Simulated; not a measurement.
# Ta2W3: what a guessed cell relaxes into, part 2 of 2

Where does this trial cell of Ta2W3 go when cell and atoms are let free?

DFT PBE, scalar-relativistic, plane waves, PAW. The steps go on from the part before.

### 4 Relaxation on the finer mesh

The end of the coarse run is made exact in the group found at a tolerance of 0.06 Å and reduced to its primitive cell.

input.yaml

```yaml
crystal:
  lattice:
    - [4.7017405975, 0.0, 0.0]
    - [0.0, 4.7017405975, 0.0]
    - [0.0, 0.0, 4.7017405975]
  atoms:
    - { symbol: Ta, position: [0.5, 0.5, 0.5] }
    - { symbol: Ta, position: [0.0, 0.0, 0.0] }
    - { symbol: W, position: [0.5, 0.0, 0.0] }
    - { symbol: W, position: [0.0, 0.5, 0.0] }
    - { symbol: W, position: [0.0, 0.0, 0.5] }
basis:
  ecutwfc: 420
kpoints:
  mp_grid: { grid: [8, 8, 8] }
hamiltonian:
  xc: pbe
scf:
  occupations: { method: gaussian, width: 0.1 }
output:
  forces: true
  stress: true
  eigenvalues: true
  write_density: true
  write_potential: true
  elf: true
  volumetric_format: npy
relax:
  adjacent_minimum: "off"
  f_tol: 0.01
  max_steps: 80
  cell: { stress_tol: 0.05 }
```

Run with:

```sh
> dft run input.yaml --threads 1 --pin off --max-ram 2560MiB --backend cpu --events-out ev --progress --plain --runs-dir out
```

Output:

```text
Warning: RAYON_NUM_THREADS=1 ignored (pool sized by the plan → 1); use --threads N
Engine: dft, x86_64-unknown-linux-gnu
Pseudopotentials: kind: paw
Pseudopotential: Ta, paw, valence charge 13, recommended cutoff 420 eV (normal), Ta.paw
Pseudopotential: W, paw, valence charge 14, recommended cutoff 420 eV (normal), W.paw
Functional definition: PBE
  parameter kappa = 0.804
  parameter beta = 0.06672455060314922
  exchange = pbe_x(kappa = kappa, mu = beta*pi^2/3)
  correlation = pbe_c(beta = beta)
Crystal: 5 atoms, lattice volume = 103.938 Å³
Basis set: ecut = 420 eV, 2007 PW (Γ), exchange–correlation on 64×64×64 points (8 copies of the dense FFT grid, shifted against one another)
Bands: 41, of which v1, the nominal top of the filled ones, is band 34 counted from 1 (33 counted from 0)
Symmetry: 48 space group operations
Space group: Pm-3m (ITA 221), of the structure as read, at distance tolerance 4.7e-5 Å
k-points: 35 of 512
Non-local potential: Ta, projectors of the file, l = 0: 3, l = 1: 2, l = 2: 2, l = 3: 1
Non-local potential: W, projectors of the file, l = 0: 3, l = 1: 2, l = 2: 2, l = 3: 1
PAW form: soft (Blöchl's): semilocal exchange-correlation on the pseudo side does not see the compensation charge
PAW one-centre angular grid: Ta, 590 points (default); XC on 64 Gauss nodes
PAW one-centre angular grid: W, 590 points (default); XC on 64 Gauss nodes
Initial density: superposition of atomic densities (neutral atoms: chi_scale 0, normalization atom), corrected by the library's trained network
Initial wavefunctions: pseudopotential atomic-orbital guess
Functional: x = pbe(κ = 0.804, μ = 0.2195149727645171), c = pbe(β = 0.06672455060314922)
SCF iter   1: F=—  HF=-51007.781439 eV  |F-HF|=—  |Δ(HF+E_count)|=         —  Δρ=6.28e-3  dr2=3.06e-2  ethr=1.77e-3  ⟨swp⟩=4.3  Hψ=5387  notcnv=0
preconditioner: auto → Kerker (q_TF=auto, 2.542 Å⁻¹)  [metal: Δε(μ)=0.011 eV  Ē_g=3.875 eV  σ=0.100 eV  W_gap=0.06  n_scr=26 (ndim 8)  ℏωp=19.3 eV  f_vac=0.000  D(μ)=6.70/eV (n_scr^D=80)]
SCF iter   2: F=—  HF=-51007.776174 eV  |F-HF|=—  |Δ(HF+E_count)|=   5.27e-3  Δρ=3.58e-3  dr2=1.07e-2  ethr=4.50e-5  ⟨swp⟩=1.1  Hψ=1747  notcnv=0  defer=1
SCF iter   3: F=—  HF=-51007.773910 eV  |F-HF|=—  |Δ(HF+E_count)|=   2.26e-3  Δρ=5.30e-4  dr2=4.14e-4  ethr=1.58e-5  ⟨swp⟩=2.0  Hψ=1832  notcnv=0  defer=1
SCF iter   4: F=—  HF=-51007.773841 eV  |F-HF|=—  |Δ(HF+E_count)|=   6.89e-5  Δρ=1.27e-4  dr2=2.47e-5  ethr=6.09e-7  ⟨swp⟩=2.0  Hψ=1740  notcnv=0  defer=1
SCF iter   5: F=—  HF=-51007.773780 eV  |F-HF|=—  |Δ(HF+E_count)|=   6.10e-5  Δρ=4.78e-5  dr2=2.78e-6  ethr=3.64e-8  ⟨swp⟩=2.0  Hψ=1839  notcnv=0  defer=1
SCF iter   6: F=-51007.773779 eV  HF=-51007.773779 eV  |F-HF|=1.26e-8  |Δ(HF+E_count)|=   2.21e-7  Δρ=9.02e-6  dr2=7.71e-8  ethr=1.47e-10  ⟨swp⟩=12.7  Hψ=10007  notcnv=0
SCF 1 converged in 6 iterations: F = -51007.773779 eV  dr2 = 7.71e-8
relax step   1: F+E_penalty+E_count = -51007.77377944 eV  Δ(F+E_penalty+E_count) = +0.000e0 eV  max|allowed force component| = 1.630e-29 eV/Å  Δτ_max = 0.0000 Å  P = +2.345 GPa  Ω = 103.938 Å³  (6 SCF iters, dr2 threshold 1.00e-7 eV, accepted)
Crystal: 5 atoms, lattice volume = 106.679 Å³
Basis set: ecut = 420 eV, 2103 PW (Γ), exchange–correlation on 64×64×64 points (8 copies of the dense FFT grid, shifted against one another)
Initial density: handed on by an earlier stage of this run
Initial wavefunctions: those handed on with the density
iter 1 solved again at ethr=5.10e-5 eV; its pass at ethr=3.10e-3 eV (dr2=3.47e-2 eV) is discarded
SCF iter   1: F=—  HF=-51007.782069 eV  |F-HF|=—  |Δ(HF+E_count)|=         —  Δρ=2.96e-3  dr2=3.41e-2  ethr=5.10e-5  ⟨swp⟩=1.1  Hψ=6433  notcnv=0
preconditioner: auto → Kerker (q_TF=auto, 2.531 Å⁻¹)  [metal: Δε(μ)=0.015 eV  Ē_g=3.761 eV  σ=0.100 eV  W_gap=0.08  n_scr=26 (ndim 8)  ℏωp=19.0 eV  f_vac=0.000  D(μ)=6.72/eV (n_scr^D=80)]
SCF iter   2: F=—  HF=-51007.777601 eV  |F-HF|=—  |Δ(HF+E_count)|=   4.47e-3  Δρ=1.38e-3  dr2=7.86e-3  ethr=5.02e-5  ⟨swp⟩=2.0  Hψ=1679  notcnv=0
SCF iter   3: F=—  HF=-51007.776287 eV  |F-HF|=—  |Δ(HF+E_count)|=   1.31e-3  Δρ=2.53e-4  dr2=1.54e-4  ethr=1.16e-5  ⟨swp⟩=2.1  Hψ=1771  notcnv=0
SCF iter   4: F=—  HF=-51007.776189 eV  |F-HF|=—  |Δ(HF+E_count)|=   9.77e-5  Δρ=6.98e-5  dr2=7.60e-6  ethr=2.27e-7  ⟨swp⟩=2.0  Hψ=1916  notcnv=0
SCF iter   5: F=—  HF=-51007.776187 eV  |F-HF|=—  |Δ(HF+E_count)|=   1.78e-6  Δρ=1.88e-5  dr2=5.45e-7  ethr=1.12e-8  ⟨swp⟩=2.1  Hψ=1865  notcnv=0
SCF iter   6: F=-51007.776187 eV  HF=-51007.776187 eV  |F-HF|=1.38e-9  |Δ(HF+E_count)|=   5.32e-8  Δρ=4.03e-6  dr2=1.73e-8  ethr=7.35e-10  ⟨swp⟩=10.9  Hψ=9680  notcnv=0
SCF 2 converged in 6 iterations: F = -51007.776187 eV  dr2 = 1.73e-8
relax step   2: F+E_penalty+E_count = -51007.77618730 eV  Δ(F+E_penalty+E_count) = -2.408e-3 eV  max|allowed force component| = 1.407e-29 eV/Å  Δτ_max = 0.0000 Å  P = -1.865 GPa  Ω = 106.679 Å³  energy of the carried Pulay correction = -8.278e-4 eV  (6 SCF iters, dr2 threshold 5.00e-7 eV, accepted)
Crystal: 5 atoms, lattice volume = 105.448 Å³
iter 1 solved again at ethr=9.51e-6 eV; its pass at ethr=3.10e-3 eV (dr2=6.46e-3 eV) is discarded
SCF iter   1: F=—  HF=-51007.785149 eV  |F-HF|=—  |Δ(HF+E_count)|=         —  Δρ=1.30e-3  dr2=6.41e-3  ethr=9.51e-6  ⟨swp⟩=2.2  Hψ=6327  notcnv=0
preconditioner: auto → Kerker (q_TF=auto, 2.536 Å⁻¹)  [metal: Δε(μ)=0.004 eV  Ē_g=3.832 eV  σ=0.100 eV  W_gap=0.02  n_scr=26 (ndim 8)  ℏωp=19.1 eV  f_vac=0.000  D(μ)=6.73/eV (n_scr^D=80)]
SCF iter   2: F=—  HF=-51007.784311 eV  |F-HF|=—  |Δ(HF+E_count)|=   8.38e-4  Δρ=6.10e-4  dr2=1.49e-3  ethr=9.42e-6  ⟨swp⟩=2.0  Hψ=1666  notcnv=0
SCF iter   3: F=—  HF=-51007.784057 eV  |F-HF|=—  |Δ(HF+E_count)|=   2.54e-4  Δρ=1.10e-4  dr2=2.89e-5  ethr=2.20e-6  ⟨swp⟩=2.1  Hψ=1783  notcnv=0
SCF iter   4: F=—  HF=-51007.783989 eV  |F-HF|=—  |Δ(HF+E_count)|=   6.76e-5  Δρ=2.97e-5  dr2=1.36e-6  ethr=4.25e-8  ⟨swp⟩=2.0  Hψ=1911  notcnv=0
iter 5 did not close the SCF: its close was put off for the readings that it lacked (scf_convergence_deferred on its scf_iter line)
SCF iter   5: F=-51007.783989 eV  HF=-51007.783989 eV  |F-HF|=2.49e-8  |Δ(HF+E_count)|=   3.14e-7  Δρ=7.75e-6  dr2=8.72e-8  ethr=2.00e-9  ⟨swp⟩=2.1  Hψ=1855  notcnv=0
SCF iter   6: F=-51007.783989 eV  HF=-51007.783989 eV  |F-HF|=1.46e-10  |Δ(HF+E_count)|=   7.40e-9  Δρ=1.62e-6  dr2=2.66e-9  ethr=1.28e-10  ⟨swp⟩=7.7  Hψ=9086  notcnv=0
SCF 3 converged in 6 iterations: F = -51007.783989 eV  dr2 = 2.66e-9
relax step   3: F+E_penalty+E_count = -51007.78398916 eV  Δ(F+E_penalty+E_count) = -7.802e-3 eV  max|allowed force component| = 5.943e-30 eV/Å  Δτ_max = 0.0000 Å  P = -0.048 GPa  Ω = 105.448 Å³  energy of the carried Pulay correction = -4.584e-4 eV  (6 SCF iters, dr2 threshold 5.00e-7 eV, accepted)
Initial wavefunctions: pseudopotential atomic-orbital guess (no wavefunctions were taken with the density)
iter 1 solved again at ethr=6.23e-8 eV; its pass at ethr=3.10e-3 eV (dr2=4.23e-5 eV) is discarded
SCF iter   1: F=—  HF=-51007.784380 eV  |F-HF|=—  |Δ(HF+E_count)|=         —  Δρ=2.02e-4  dr2=9.88e-7  ethr=6.23e-8  ⟨swp⟩=3.3  Hψ=8876  notcnv=0
preconditioner: auto → Kerker (q_TF=auto, 2.536 Å⁻¹)  [metal: Δε(μ)=0.008 eV  Ē_g=3.825 eV  σ=0.100 eV  W_gap=0.04  n_scr=26 (ndim 8)  ℏωp=19.1 eV  f_vac=0.000  D(μ)=6.69/eV (n_scr^D=80)]
SCF iter   2: F=—  HF=-51007.784412 eV  |F-HF|=—  |Δ(HF+E_count)|=   3.13e-5  Δρ=1.03e-4  dr2=2.57e-7  ethr=1.45e-9  ⟨swp⟩=1.9  Hψ=1588  notcnv=0
SCF iter   3: F=—  HF=-51007.784446 eV  |F-HF|=—  |Δ(HF+E_count)|=   3.44e-5  Δρ=8.09e-7  dr2=2.95e-10  ethr=3.78e-10  ⟨swp⟩=1.0  Hψ=1435  notcnv=0
SCF iter   4: F=—  HF=-51007.784446 eV  |F-HF|=—  |Δ(HF+E_count)|=  2.69e-10  Δρ=3.32e-7  dr2=7.01e-11  ethr=1.00e-12  ⟨swp⟩=3.0  Hψ=2827  notcnv=0
iter 5 did not close the SCF: its close was put off for the readings that it lacked (scf_convergence_deferred on its scf_iter line)
SCF iter   5: F=-51007.784446 eV  HF=-51007.784446 eV  |F-HF|=7.28e-12  |Δ(HF+E_count)|=    0.00e0  Δρ=6.77e-8  dr2=6.70e-12  ethr=1.00e-12  ⟨swp⟩=1.0  Hψ=1435  notcnv=0
iter 6 did not close the SCF: its close was put off for the readings that it lacked (scf_convergence_deferred on its scf_iter line)
SCF iter   6: F=-51007.784446 eV  HF=-51007.784446 eV  |F-HF|=0.00e0  |Δ(HF+E_count)|=  2.18e-11  Δρ=2.92e-8  dr2=1.23e-12  ethr=1.00e-12  ⟨swp⟩=1.0  Hψ=1435  notcnv=0
iter 7 did not close the SCF: its close was put off for the readings that it lacked (scf_convergence_deferred on its scf_iter line)
SCF iter   7: F=-51007.784446 eV  HF=-51007.784446 eV  |F-HF|=0.00e0  |Δ(HF+E_count)|=  1.46e-11  Δρ=9.68e-9  dr2=1.29e-13  ethr=1.00e-12  ⟨swp⟩=1.0  Hψ=1435  notcnv=0
iter 8 did not close the SCF: its close was put off for the readings that it lacked (scf_convergence_deferred on its scf_iter line)
SCF iter   8: F=-51007.784446 eV  HF=-51007.784446 eV  |F-HF|=7.28e-12  |Δ(HF+E_count)|=  7.28e-12  Δρ=5.50e-9  dr2=5.30e-14  ethr=1.00e-12  ⟨swp⟩=1.0  Hψ=1435  notcnv=0
SCF iter   9: F=-51007.784446 eV  HF=-51007.784446 eV  |F-HF|=1.46e-11  |Δ(HF+E_count)|=  7.28e-12  Δρ=1.41e-9  dr2=3.46e-15  ethr=1.00e-12  ⟨swp⟩=3.0  Hψ=3867  notcnv=0
SCF 4 converged in 9 iterations: F = -51007.784446 eV  dr2 = 3.46e-15
relax step   4: F+E_penalty+E_count = -51007.78444607 eV  Δ(F+E_penalty+E_count) = -4.569e-4 eV  max|allowed force component| = 8.046e-30 eV/Å  Δτ_max = 0.0000 Å  P = -0.046 GPa  Ω = 105.448 Å³  stress off target by 4.62e-2 GPa  SCF on the basis re-selected at this cell (its energy is not comparable with the rows above)  (9 SCF iters)
basis re-selected at this cell: Δ(F+E_penalty+E_count) = -4.569e-4 eV, ΔP = +0.002 GPa vs the last step (what re-selecting the basis moved, of the pressure what is left beyond the Pulay correction that the steps carried, after the strain that the cell walked since its last selection, with what the two solves' SCF thresholds leave and, on support functions, any second-order correction that the steps lacked; it is no measure of the basis error at this ecutwfc). This SCF's stress stands 4.62e-2 GPa from its target on what of the cell is left free (relax.cell.stress_tol is 5.00e-2 GPa) and its largest allowed force component is 8.05e-30 eV/Å (relax.f_tol is 1.00e-2 eV/Å): within both
SCF converged after 9 iterations
Free energy (F): -51007.784446 eV
Harris-Foulkes:  -51007.784446 eV  (|F-HF|=1.46e-11)
Internal energy: -51007.751002 eV  (E = F + TS)
E sigma→0 (E₀):  -51007.767724 eV
Entropy (-TS):   -0.033444 eV (-6.689 meV/atom)
Fermi energy:    15.765023 eV
--- Per-component energies (eV) ---
  E_band       = -809.713681
  E_kinetic    = 2073.842535
  E_local      = -4434.081774  (includes V_loc(G=0)·N_el)
  E_nonlocal   = 43.065366
  E_hartree    = 1612.267471
  E_xc         = -1228.450081
  E_vxc        = -1112.259111  (∫ρ·V_xc dr)
  E_paw        = -42484.279374  (= ΣΔE_a)
  E_vpaw       = -604.815758  (= ΣTr[D̂ρ^β])
  E_aug_tail   = 0.000121  (compensation charges beyond the density's cutoff)
  E_ewald      = -6590.115264
  E_smearing   = -0.033444  (= −TS)
  E_closure    = 0.000000  (closes the sum)
  Σ components = -51007.784446   (vs F -51007.784446, Δ=0.00e0)
--- Forces (eV/Å), atoms counted from 1 ---
  atom   1  Ta     0.00000000    -0.00000000     0.00000000
  atom   2  Ta     0.00000000     0.00000000    -0.00000000
  atom   3  W     -0.00000000     0.00000000     0.00000000
  atom   4  W     -0.00000000     0.00000000    -0.00000000
  atom   5  W      0.00000000     0.00000000     0.00000000
  max |Σ_I F_I| component: 1.37e-29 eV/Å
--- Stress (GPa, compression-positive) ---
       -0.046204       0.000000      -0.000000
        0.000000      -0.046204      -0.000000
       -0.000000      -0.000000      -0.046204
  P = ⅓ Tr σ = -0.0462 GPa (-0.462 kbar)
--- Band table (eV; the first three rows and the last of 35) ---
  k-point 0: bands = ["-58.0973", "-58.0739", "-58.0739", "-53.0612", "-50.8724", "-23.0319", "-23.0319", "-23.0319", "-22.2544", "-22.2544", "-22.2544", "-22.2506", "-22.2506", "-22.2506", "-19.3892", "-19.3892", "-19.3892", "-17.2144", "-17.2144", "-17.2144", "8.3285", "10.9022", "10.9022", "10.9022", "11.4256", "11.4256", "12.1336", "12.8079", "12.8079", "14.9281", "14.9281", "14.9281", "17.0334", "17.0334", "17.0334", "17.9964", "17.9964", "18.2005", "18.2005", "18.2005", "18.3915"]
  k-point 1: bands = ["-58.0963", "-58.0743", "-58.0739", "-53.0612", "-50.8737", "-23.0296", "-23.0296", "-22.9746", "-22.2567", "-22.2554", "-22.2554", "-22.2514", "-22.2514", "-22.2508", "-19.3899", "-19.3894", "-19.3894", "-17.3113", "-17.2162", "-17.2162", "8.4834", "10.9338", "11.0286", "11.0286", "11.4579", "11.5821", "12.2532", "12.8655", "12.8963", "14.8413", "15.0042", "15.0042", "16.4819", "16.4819", "16.5750", "17.8718", "17.9951", "18.1983", "18.2010", "18.2478", "18.2478"]
  k-point 2: bands = ["-58.0938", "-58.0754", "-58.0739", "-53.0612", "-50.8769", "-23.0243", "-23.0243", "-22.8267", "-22.2648", "-22.2594", "-22.2594", "-22.2518", "-22.2518", "-22.2512", "-19.3918", "-19.3899", "-19.3899", "-17.5508", "-17.2207", "-17.2207", "8.9018", "11.0144", "11.3818", "11.3818", "11.5297", "11.5836", "12.8543", "13.1363", "13.1606", "14.6325", "15.1794", "15.1794", "15.6424", "15.6424", "15.8871", "17.4449", "17.5514", "17.7703", "17.7703", "18.0183", "18.2021"]
  k-point 34: bands = ["-58.0778", "-58.0778", "-58.0778", "-53.0611", "-50.8993", "-22.6316", "-22.5519", "-22.5519", "-22.3366", "-22.3366", "-22.3366", "-22.1979", "-22.1979", "-22.1979", "-19.3897", "-19.3897", "-19.3897", "-17.9424", "-17.9424", "-17.9424", "11.9599", "11.9599", "11.9599", "12.0233", "13.9936", "13.9936", "13.9936", "14.9490", "14.9490", "14.9490", "15.2267", "15.6707", "15.6707", "15.7704", "15.7704", "15.7704", "17.4209", "17.4209", "18.0550", "18.0550", "18.0550"]
--- Relaxed structure (3 steps of the walk, 3 accepted, 1 SCFs on fresh bases) ---
  F+E_penalty+E_count = -51007.78444607 eV   max|allowed force component| = 8.046e-30 eV/Å   (the final SCF, on the basis selected at the relaxed cell)
  cell:  # Å, volume = 105.4475 Å³
    - [4.724387223753027, -1.925929944387236e-34, 3.209883240645393e-34]
    - [6.419766481290786e-35, 4.724387223753027, 2.5679065925163143e-34]
    - [3.209883240645393e-34, 2.5679065925163143e-34, 4.724387223753027]
  atoms:
    - { symbol: Ta, position: [0.5, 0.5, 0.5] }
    - { symbol: Ta, position: [-2.133440779846531e-36, 1.0133843704318016e-36, -4.160209520743353e-37] }
    - { symbol: W, position: [0.5, 1.1733924289195433e-36, 2.5067929162950246e-37] }
    - { symbol: W, position: [-1.6000805849163723e-36, 0.5, 3.7335213646875636e-38] }
    - { symbol: W, position: [-1.6000805849086086e-36, 5.333601949615892e-37, 0.5] }
```

Wall time 25 s (1 thread of Intel Xeon Platinum 8488C (Sapphire Rapids), shared host); peak memory 0.47 GiB.

The steps of the relaxation:

| step | E - E(step 1) (eV/cell) | largest force component (eV/Å) | pressure (GPa) | volume (Å³) |
| --- | --- | --- | --- | --- |
| 1 | 0.0000 | 0.0000 | 2.35 | 103.94 |
| 2 | -0.0024 | 0.0000 | -1.87 | 106.68 |
| 3 | -0.0102 | 0.0000 | -0.05 | 105.45 |
| 4 | -0.0107 | 0.0000 | -0.05 | 105.45 |

Step 1 is the start. Step 4 repeats the geometry before it on a plane-wave basis chosen anew for that cell, so its energy need not be comparable with the rows above.

|  | before | after | change |
| --- | --- | --- | --- |
| a (Å) | 4.702 | 4.724 | +0.5 % |
| b (Å) | 4.702 | 4.724 | +0.5 % |
| c (Å) | 4.702 | 4.724 | +0.5 % |
| volume (Å³/atom) | 20.79 | 21.09 | +1.5 % |
| shortest distance (Å) | 2.351 | 2.362 | +0.5 % |
| space group (0.01 Å) | Pm-3m | Pm-3m | same |

Forces and stress were held to the start's 48 operations: a distortion of lower symmetry was not tested.

Density in a lattice plane of the grid's cell (edges 4.72 and 4.72 Å, at 0.000 of the third edge), which holds Ta and W.

Values in e/Å³, 12 rows by 12 columns:
```
4.60 3.81 1.27 0.59 1.33 4.21 5.32 4.21 1.33 0.59 1.27 3.81
2.03 1.27 0.48 0.36 0.45 1.10 1.78 1.10 0.45 0.36 0.48 1.27
0.76 0.59 0.36 0.26 0.23 0.25 0.28 0.25 0.23 0.26 0.36 0.59
2.15 1.33 0.45 0.23 0.16 0.14 0.13 0.14 0.16 0.23 0.45 1.33
5.34 4.21 1.10 0.25 0.14 0.10 0.09 0.10 0.14 0.25 1.10 4.21
3.58 5.32 1.78 0.28 0.13 0.09 0.08 0.09 0.13 0.28 1.78 5.32
5.34 4.21 1.10 0.25 0.14 0.10 0.09 0.10 0.14 0.25 1.10 4.21
2.15 1.33 0.45 0.23 0.16 0.14 0.13 0.14 0.16 0.23 0.45 1.33
0.76 0.59 0.36 0.26 0.23 0.25 0.28 0.25 0.23 0.26 0.36 0.59
2.03 1.27 0.48 0.36 0.45 1.10 1.78 1.10 0.45 0.36 0.48 1.27
4.60 3.81 1.27 0.59 1.33 4.21 5.32 4.21 1.33 0.59 1.27 3.81
3.20 4.60 2.03 0.76 2.15 5.34 3.58 5.34 2.15 0.76 2.03 4.60
```
Columns run along the first of these edges and rows up along the second, over one cell in 12 and 12 even steps from the bottom left corner. Atoms in the plane (fractional): Ta at (1.00, 1.00), W at (0.50, 0.00), W at (1.00, 0.50).

ELF in the same plane.

Values, 12 rows by 12 columns:
```
0.54 0.69 0.43 0.32 0.45 0.69 0.56 0.69 0.45 0.32 0.43 0.69
0.61 0.43 0.22 0.37 0.23 0.38 0.56 0.38 0.23 0.37 0.22 0.43
0.34 0.32 0.37 0.49 0.34 0.17 0.15 0.17 0.34 0.49 0.37 0.32
0.61 0.45 0.23 0.34 0.43 0.30 0.24 0.30 0.43 0.34 0.23 0.45
0.55 0.69 0.38 0.17 0.30 0.31 0.28 0.31 0.30 0.17 0.38 0.69
0.00 0.56 0.56 0.15 0.24 0.28 0.26 0.28 0.24 0.15 0.56 0.56
0.55 0.69 0.38 0.17 0.30 0.31 0.28 0.31 0.30 0.17 0.38 0.69
0.61 0.45 0.23 0.34 0.43 0.30 0.24 0.30 0.43 0.34 0.23 0.45
0.34 0.32 0.37 0.49 0.34 0.17 0.15 0.17 0.34 0.49 0.37 0.32
0.61 0.43 0.22 0.37 0.23 0.38 0.56 0.38 0.23 0.37 0.22 0.43
0.54 0.69 0.43 0.32 0.45 0.69 0.56 0.69 0.45 0.32 0.43 0.69
0.00 0.54 0.61 0.34 0.61 0.55 0.00 0.55 0.61 0.34 0.61 0.54
```
Columns run along the first of these edges and rows up along the second, over one cell in 12 and 12 even steps from the bottom left corner. Atoms in the plane (fractional): Ta at (1.00, 1.00), W at (0.50, 0.00), W at (1.00, 0.50).

Both are smooth fields of the valence electrons: close to the nuclei they are not physical.

The highest ELF values outside the cores: 0.49 between the atoms, 1.7 Å from W.

### 5 Changing settings: ecutwfc 450 eV, preconditioner resta, mixing.algorithm msr1, mixing.beta 0.2

Edit input.yaml of step 4 so:

```diff
@@ -12,3 +12,3 @@
 basis:
-  ecutwfc: 420
+  ecutwfc: "450 eV"
 kpoints:
@@ -19,10 +19,7 @@
   occupations: { method: gaussian, width: 0.1 }
+  mixing: { preconditioner: resta, algorithm: msr1, beta: 0.2 }
 output:
   forces: true
+  eigenvalues: true
   stress: true
-  eigenvalues: true
-  write_density: true
-  write_potential: true
-  elf: true
-  volumetric_format: npy
 relax:
```

Run with:

```sh
> dft run input.yaml --threads 1 --pin off --max-ram 2560MiB --backend cpu --events-out ev --progress --plain --runs-dir out
```

Output, shortened:

```text
Warning: RAYON_NUM_THREADS=1 ignored (pool sized by the plan → 1); use --threads N
[...]
[... 4 set-up lines as earlier in the session ...]
[...]
Crystal: 5 atoms, lattice volume = 103.938 Å³
Basis set: ecut = 450 eV, 2301 PW (Γ), exchange–correlation on 72×72×72 points (8 copies of the dense FFT grid, shifted against one another)
Bands: 41, of which v1, the nominal top of the filled ones, is band 34 counted from 1 (33 counted from 0)
[... 2 set-up lines as earlier in the session ...]
k-points: 35 of 512
[...]
SCF iter   1: F=—  HF=-51007.783835 eV  |F-HF|=—  |Δ(HF+E_count)|=         —  Δρ=6.29e-3  dr2=3.05e-2  ethr=1.77e-3  ⟨swp⟩=4.3  Hψ=5402  notcnv=0
[...]
--- Stress (GPa, compression-positive) ---
       -0.045549       0.000000       0.000000
        0.000000      -0.045549      -0.000000
       -0.000000      -0.000000      -0.045549
  P = ⅓ Tr σ = -0.0455 GPa (-0.455 kbar)
--- Band table (eV; the first three rows and the last of 35) ---
[...]
--- Relaxed structure (3 steps of the walk, 3 accepted, 1 SCFs on fresh bases) ---
  F+E_penalty+E_count = -51007.78693346 eV   max|allowed force component| = 7.231e-30 eV/Å   (the final SCF, on the basis selected at the relaxed cell)
  cell:  # Å, volume = 105.4457 Å³
    - [4.724359820644319, 1.2789378536946486e-34, 1.2839532962581572e-34]
    - [1.2789378536946486e-34, 4.724359820644319, 0.0]
    - [0.0, 0.0, 4.724359820644319]
  atoms:
    - { symbol: Ta, position: [0.5, 0.5, 0.5] }
    - { symbol: Ta, position: [4.266881559695855e-37, -6.080306222666095e-37, -2.453456896883949e-37] }
    - { symbol: W, position: [0.5, -4.480225637763205e-37, 4.213545540208741e-37] }
    - { symbol: W, position: [1.066720390003126e-37, 0.5, 2.0801047603592583e-37] }
    - { symbol: W, position: [9.600483509432097e-37, 6.18697826174807e-37, 0.5] }
```

Wall time 28 s (1 thread of Intel Xeon Platinum 8488C (Sapphire Rapids), shared host); peak memory 0.48 GiB.

```csv
run,ending,energy change,pressure (GPa),gap (eV),force (eV/Å),cycles,time
step 4,converged,0,0.0,0.00,0.00,-,25 s
variant,converged,-0.5 meV/atom,0.0,0.00,0.00,-,28 s
```

Changing the cutoff and mixing hardly moves the energy: -0.5 meV/atom.

### 6 Results

What follows sums up all 2 parts. Changes of volume or cell count from the first structure of part 1.

| quantity | value |
| --- | --- |
| symmetry at the end (tolerance 0.05 Å) | space group Pm-3m (No. 221) |
| conventional cell | a = 4.724 Å, b = 4.724 Å, c = 4.724 Å, α = 90.00°, β = 90.00°, γ = 90.00° |
| volume | 21.09 Å³/atom |
| energy over the elements | +2.24 eV/atom |
| gap on the mesh | none (metal) |

**Reading.** The space group Pm-3m (No. 221) is kept, and the volume per atom grows by 22.9 % from the first guess. The formation energy is positive, so the separate elements lie lower. No finished test with a distortion of lower symmetry is shown, so the end may be a saddle point. Spin-orbit coupling is left out for Ta, W.
